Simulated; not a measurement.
# CsHg3: the cost of one run

Method: DFT PBE, scalar-relativistic, plane waves, PAW.

1 further run of the same task is left out (it didn't finish).

## 1. The structure to begin with

Symmetry: Fm-3m, No. 225, cubic system. Conventional cell: a = 7.800 Å, b = 7.800 Å, c = 7.800 Å, α = 90.00°, β = 90.00°, γ = 90.00°. K (site symmetry m-3m) is surrounded by 8 Hg at 3.38 Å. Hg (site symmetry -43m) has 4 K at 3.38 Å and 4 Hg at 3.38 Å as nearest neighbours. Around Hg (site symmetry m-3m) lie 8 Hg at 3.38 Å.

Structure file:

```cif
data_structure
_symmetry_space_group_name_H-M 'Fm-3m'
_symmetry_Int_Tables_number 225
_cell_length_a 7.8002
_cell_length_b 7.8002
_cell_length_c 7.8002
_cell_angle_alpha 90.000
_cell_angle_beta 90.000
_cell_angle_gamma 90.000
_cell_volume 474.60
loop_
_atom_site_label
_atom_site_type_symbol
_atom_site_symmetry_multiplicity
_atom_site_Wyckoff_symbol
_atom_site_fract_x
_atom_site_fract_y
_atom_site_fract_z
_atom_site_occupancy
K1 K 4 a 0.00000 0.00000 0.00000 1
Hg1 Hg 8 c 0.25000 0.75000 0.75000 1
Hg2 Hg 4 b 0.50000 0.00000 0.00000 1
```

The structure comes from the Materials Project (structure only).

## 2. One element swapped, cell strained: K → Cs, first probe

The change: Cs takes all sites of K, and lengths are scaled by 1.041 as a first guess of the size; strain xx, yy, zz, yz, xz, xy = +0.4, +0.4, +0.4, +0.0, +0.0, +0.0 %.

input.yaml

```yaml
crystal:
  lattice:
    - [0.0, 4.0760911847, 4.0760911847]
    - [4.0760911847, 0.0, 4.0760911847]
    - [4.0760911847, 4.0760911847, 0.0]
  atoms:
    - { symbol: Cs, position: [0.0, 0.0, 0.0] }
    - { symbol: Hg, position: [0.25, 0.25, 0.25] }
    - { symbol: Hg, position: [0.75, 0.75, 0.75] }
    - { symbol: Hg, position: [0.5, 0.5, 0.5] }
basis:
  ecutwfc: 420
kpoints:
  mp_grid: { grid: [4, 4, 4] }
hamiltonian:
  xc: pbe
scf:
  occupations: { method: gaussian, width: 0.1 }
output:
  forces: true
  stress: true
  eigenvalues: true
```

Launch:

```bash
> dft run input.yaml --threads 1 --pin off --max-ram 1331MiB --backend cpu --events-out ev --progress --plain --runs-dir out
```

**Question.** How long does this run take on 1 thread of Arm Neoverse N1, shared host, and how much memory does it need?

About 5.2 s, with a peak of 0.37 GiB.
